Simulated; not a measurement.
# CsCaF3: one candidate structure, part 2 of 2

Aim: relax CsCaF3 from this start, LiNbO3 type (R-3c, No. 167), and see where it ends.

DFT PBE, scalar-relativistic, plane waves, PAW.

## 4. Full relaxation


The input, input.yaml:

```yaml
crystal:
  lattice:
    - [4.5786024655, 0.0, 0.0]
    - [0.0, 4.5786024655, 0.0]
    - [0.0, 0.0, 4.5786024655]
  atoms:
    - { symbol: Cs, position: [0.5, 0.5, 0.5] }
    - { symbol: Ca, position: [0.0, 0.0, 0.0] }
    - { symbol: F, position: [0.0, 0.5, 0.0] }
    - { symbol: F, position: [0.0, 0.0, 0.5] }
    - { symbol: F, position: [0.5, 0.0, 0.0] }
basis:
  ecutwfc: 420
kpoints:
  mp_grid: { grid: [6, 6, 6] }
hamiltonian:
  xc: pbe
scf:
  occupations: { method: gaussian, width: 0.02 }
output:
  forces: true
  stress: true
  eigenvalues: true
relax:
  adjacent_minimum: "off"
  f_tol: 0.01
  max_steps: 80
  cell: { stress_tol: 0.05 }
```

Started as:

```console
> dft run input.yaml --threads 1 --pin off --max-ram 2560MiB --backend cpu --events-out ev --progress --plain --runs-dir out
```

Log (excerpt; [...] marks lines left out):

```text
Warning: RAYON_NUM_THREADS=1 ignored (pool sized by the plan → 1); use --threads N
[...]
Pseudopotentials: kind: paw
Pseudopotential: Cs, paw, valence charge 9, recommended cutoff 420 eV (normal), Cs.paw
Pseudopotential: Ca, paw, valence charge 10, recommended cutoff 420 eV (normal), Ca.paw
Pseudopotential: F, paw, valence charge 7, recommended cutoff 420 eV (normal), F.paw
Functional definition: PBE
[...]
Crystal: 5 atoms, lattice volume = 95.984 Å³
Basis set: ecut = 420 eV, 1863 PW (Γ), exchange–correlation on 64×64×64 points (8 copies of the dense FFT grid, shifted against one another)
Bands: 25, of which v1, the nominal top of the filled ones, is band 20 counted from 1 (19 counted from 0)
Symmetry: 48 space group operations
Space group: Pm-3m (ITA 221), of the structure as read, at distance tolerance 4.6e-5 Å
k-points: 20 of 216
[...]
        0.005726       0.000000       0.000000
        0.000000       0.005726       0.000000
        0.000000       0.000000       0.005726
  P = ⅓ Tr σ = 0.0057 GPa (0.057 kbar)
--- Band table (eV; the first three rows and the last of 20) ---
[... band rows left out ...]
[...]
--- Relaxed structure (2 steps of the walk, 2 accepted, 1 SCFs on fresh bases) ---
  F+E_penalty+E_count = -9921.69552321 eV   max|allowed force component| = 5.351e-30 eV/Å   (the final SCF, on the basis selected at the relaxed cell)
  cell:  # Å, volume = 96.0824 Å³
    - [4.580167032069647, -7.400716517051984e-36, 0.0]
    - [-7.400716517051984e-36, 4.580167032069647, 0.0]
    - [0.0, 0.0, 4.580167032069647]
  atoms:
    - { symbol: Cs, position: [0.5, 0.5, 0.5] }
    - { symbol: Ca, position: [2.1908180940800328e-38, -6.435528151360097e-38, 1.3692613088000213e-39] }
    - { symbol: F, position: [-1.6294209574720255e-37, 0.5, 4.244710057280065e-38] }
    - { symbol: F, position: [-5.340119104320081e-38, 9.995607554240152e-38, 0.5] }
    - { symbol: F, position: [0.5, 1.0680238208640173e-37, 4.244710057280065e-38] }
```

It took 7.7 s on 1 thread of Arm Neoverse V2, shared host; peak memory 0.36 GiB.

Step by step:

```
step  E - E(step 1) (eV/cell)  largest force component (eV/Å)  pressure (GPa)  volume (Å³)
   1                   0.0000                          0.0000            0.05        95.98
   2                   0.0002                          0.0000            0.00        96.08
   3                   0.0002                          0.0000            0.01        96.08
```

Step 1 is the start. Step 3 repeats the geometry before it on a plane-wave basis chosen anew for that cell, so its energy need not be comparable with the rows above.

|  | before | after | change |
| --- | --- | --- | --- |
| a (Å) | 4.579 | 4.580 | 0.0 % |
| b (Å) | 4.579 | 4.580 | 0.0 % |
| c (Å) | 4.579 | 4.580 | 0.0 % |
| volume (Å³/atom) | 19.20 | 19.22 | +0.1 % |
| shortest distance (Å) | 2.289 | 2.290 | 0.0 % |
| space group (0.01 Å) | Pm-3m | Pm-3m | same |

Forces and stress were held to the start's 48 operations: a distortion of lower symmetry was not tested.

## 5. Variant: preconditioner local_kerker

The input, input.yaml:

```yaml
crystal:
  lattice:
    - [4.5801670321, 0.0, 0.0]
    - [0.0, 4.5801670321, 0.0]
    - [0.0, 0.0, 4.5801670321]
  atoms:
    - { symbol: Cs, position: [0.5, 0.5, 0.5] }
    - { symbol: Ca, position: [0.0, 0.0, 0.0] }
    - { symbol: F, position: [0.0, 0.5, 0.0] }
    - { symbol: F, position: [0.0, 0.0, 0.5] }
    - { symbol: F, position: [0.5, 0.0, 0.0] }
basis:
  ecutwfc: 420
kpoints:
  mp_grid: { grid: [6, 6, 6] }
hamiltonian:
  xc: pbe
scf:
  occupations: { method: gaussian, width: 0.02 }
  mixing: { preconditioner: local_kerker }
output:
  forces: true
  eigenvalues: true
  stress: true
```

Started as:

```console
> dft run input.yaml --threads 1 --pin off --max-ram 2560MiB --backend cpu --events-out ev --progress --plain --runs-dir out
```

Log (excerpt; [...] marks lines left out):

```text
Warning: RAYON_NUM_THREADS=1 ignored (pool sized by the plan → 1); use --threads N
[...]
[... 5 set-up lines as earlier in the session ...]
[...]
Crystal: 5 atoms, lattice volume = 96.082 Å³
Basis set: ecut = 420 eV, 1863 PW (Γ), exchange–correlation on 64×64×64 points (8 copies of the dense FFT grid, shifted against one another)
Bands: 25, of which v1, the nominal top of the filled ones, is band 20 counted from 1 (19 counted from 0)
[... 2 set-up lines as earlier in the session ...]
k-points: 20 of 216
[...]
SCF iter   1: F=—  HF=-9921.695528 eV  |F-HF|=—  |Δ(HF+E_count)|=         —  Δρ=3.65e-4  dr2=4.99e-5  ethr=1.77e-3  ⟨swp⟩=9.3  Hψ=2861  notcnv=0
[...]
SCF iter   6: F=-9921.695523 eV  HF=-9921.695523 eV  |F-HF|=1.68e-9  |Δ(HF+E_count)|=   2.01e-7  Δρ=2.31e-6  dr2=3.92e-9  ethr=9.21e-11  ⟨swp⟩=2.7  Hψ=1771  notcnv=0
[...]
SCF converged after 6 iterations
Free energy (F): -9921.695523 eV
[...]
E sigma→0 (E₀):  -9921.695523 eV
Fermi energy:    5.817674 eV
[...]
--- Forces (eV/Å), atoms counted from 1 ---
  atom   1  Cs     0.00000000    -0.00000000     0.00000000
  atom   2  Ca    -0.00000000     0.00000000     0.00000000
  atom   3  F      0.00000000     0.00000000    -0.00000000
  atom   4  F      0.00000000     0.00000000     0.00000000
  atom   5  F      0.00000000    -0.00000000     0.00000000
[...]
--- Stress (GPa, compression-positive) ---
        0.005741      -0.000000       0.000000
       -0.000000       0.005741       0.000000
        0.000000       0.000000       0.005741
  P = ⅓ Tr σ = 0.0057 GPa (0.057 kbar)
--- Band table (eV; the first three rows and the last of 20) ---
[... band rows left out ...]
[...]
```

Run time: 2.3 s. Hardware: 1 thread of Arm Neoverse V2, shared host; peak memory 0.34 GiB.

```
    run     ending  energy change  pressure (GPa)  gap (eV)  force (eV/Å)  cycles   time
 step 4  converged              0             0.0      6.93          0.00       -  7.7 s
variant  converged   0.0 meV/atom             0.0      6.93          0.00       6  2.3 s
```

The changed mixing doesn't alter the result here (within 0.5 meV/atom).

## 6. Results

This closing draws on all 2 parts. Changes of volume or cell count from the first structure of part 1.

Formation energies count from the elements, computed with the same settings in runs not shown here.

| quantity | value |
| --- | --- |
| cell | a = 4.580 Å, b = 4.580 Å, c = 4.580 Å, α = 90.00°, β = 90.00°, γ = 90.00° |
| space group | Pm-3m (No. 221) |
| volume | 19.22 Å³/atom |
| gap on the mesh | 6.93 eV |
| formation energy from the elements | -3.458 eV/atom |

The structure ended in another space group than at the start: R-3c to Pm-3m. With -3.46 eV/atom it lies under the elements, which doesn't yet make it stable against other compounds of them.

The gaps are Kohn-Sham values of a semilocal functional, not quasiparticle or optical gaps. Such gaps usually fall short of the measured ones.
